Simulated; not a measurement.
# Ti5Si10BH3: the cost of one run

Program: an electronic-structure code. Level of theory: DFT LDA+D3(BJ), scalar-relativistic, plane waves, PAW. These are calculated values, not measurements.

### Step 1. The system as given

Symmetry: P1, No. 1, triclinic system. Conventional cell: a = 4.760 Å, b = 4.760 Å, c = 28.990 Å, α = 90.00°, β = 90.00°, γ = 119.81°. Ti (site symmetry 1) is surrounded by 8 Si at 2.54 to 2.75 Å. Around Si (site symmetry 1) lie 4 Ti at 2.54 to 2.75 Å and 4 Si at 2.54 to 2.75 Å. Ti (site symmetry 1) is surrounded by 10 Si at 2.54 to 2.75 Å. Around Si (site symmetry 1) lie 5 Ti at 2.54 to 2.75 Å and 5 Si at 2.54 to 2.75 Å. Only part of the 19 independent sites is listed.

Coordinates:

```cif
data_structure
_symmetry_space_group_name_H-M 'P1'
_symmetry_Int_Tables_number 1
_cell_length_a 4.7595
_cell_length_b 4.7595
_cell_length_c 28.9896
_cell_angle_alpha 90.000
_cell_angle_beta 90.000
_cell_angle_gamma 119.813
_cell_volume 569.80
loop_
_atom_site_label
_atom_site_type_symbol
_atom_site_symmetry_multiplicity
_atom_site_Wyckoff_symbol
_atom_site_fract_x
_atom_site_fract_y
_atom_site_fract_z
_atom_site_occupancy
Ti1 Ti 1 a 0.00000 0.50000 0.68954 1
Si1 Si 1 a 0.66700 0.83300 0.68954 1
Si2 Si 1 a 0.33300 0.16700 0.68954 1
Ti2 Ti 1 a 0.00000 0.00000 0.61604 1
Si3 Si 1 a 0.33300 0.66700 0.61604 1
Si4 Si 1 a 0.66700 0.33300 0.61604 1
Ti3 Ti 1 a 0.50000 0.00000 0.54254 1
Si5 Si 1 a 0.16700 0.33300 0.54254 1
Si6 Si 1 a 0.83300 0.66700 0.54254 1
Ti4 Ti 1 a 0.50000 0.50000 0.46904 1
Si7 Si 1 a 0.83300 0.16700 0.46904 1
Si8 Si 1 a 0.16700 0.83300 0.46904 1
Ti5 Ti 1 a 0.00000 0.50000 0.39554 1
Si9 Si 1 a 0.66700 0.83300 0.39554 1
Si10 Si 1 a 0.33300 0.16700 0.39554 1
B1 B 1 a 0.83350 0.66650 0.31758 1
H1 H 1 a 0.68488 0.38285 0.31046 1
H2 H 1 a 0.69844 0.81591 0.31046 1
H3 H 1 a 0.11718 0.80074 0.31046 1
```

Slab cut from the bulk at the bulk's listed lattice constants, lower half held.

### Step 2. Relaxing the atoms

input.yaml reads:

```yaml
crystal:
  lattice:
    - [4.75954895, 0.0, 0.0]
    - [-2.36630442, 4.12963795, 0.0]
    - [0.0, 0.0, 28.9896413474]
  atoms:
    - { symbol: Ti, position: [0.5, 0.0, 0.3104557208] }
    - { symbol: Si, position: [0.167, 0.333, 0.3104557208] }
    - { symbol: Si, position: [0.833, 0.667, 0.3104557208] }
    - { symbol: Ti, position: [0.0, 0.0, 0.3839561174] }
    - { symbol: Si, position: [0.333, 0.667, 0.3839561174] }
    - { symbol: Si, position: [0.667, 0.333, 0.3839561174] }
    - { symbol: Ti, position: [0.0, 0.5, 0.4574565049] }
    - { symbol: Si, position: [0.667, 0.833, 0.4574565049] }
    - { symbol: Si, position: [0.333, 0.167, 0.4574565049] }
    - { symbol: Ti, position: [0.5, 0.5, 0.5309568923] }
    - { symbol: Si, position: [0.833, 0.167, 0.5309568923] }
    - { symbol: Si, position: [0.167, 0.833, 0.5309568923] }
    - { symbol: Ti, position: [0.5, 0.0, 0.6044572889] }
    - { symbol: Si, position: [0.167, 0.333, 0.6044572889] }
    - { symbol: Si, position: [0.833, 0.667, 0.6044572889] }
    - { symbol: B, position: [0.3335, 0.1665, 0.6824161699] }
    - { symbol: H, position: [0.6171479949, 0.3151165906, 0.6895442792] }
    - { symbol: H, position: [0.1840949036, 0.3015584728, 0.6895442792] }
    - { symbol: H, position: [0.1992571015, 0.8828249366, 0.6895442792] }
basis:
  ecutwfc: 600.0
  fft_grid_basis: typed
kpoints:
  mp_grid: { grid: [6, 6, 1] }
hamiltonian:
  xc: lda
  dispersion: d3bj
  pseudopotentials: { kind: paw }
scf:
  occupations: { method: gaussian, width: 0.1 }
output:
  forces: true
  eigenvalues: true
efield:
  axis: 3
  dipole_correction: true
  ramp_width: 0.04
relax:
  adjacent_minimum: "off"
  f_tol: 0.04
  max_steps: 40
  constraints: [{ sites: [0, 1, 2, 3, 4, 5] }]
```

Started as:

```bash
> dft run input.yaml --threads 2 --pin off --max-ram 4423MiB --backend cpu --events-out ev --progress --plain --runs-dir out
```

**Question.** How long does this run take on 2 threads of Arm Neoverse V1, shared host, and how much memory does it need?

About 22 min, with a peak of 1.8 GiB.
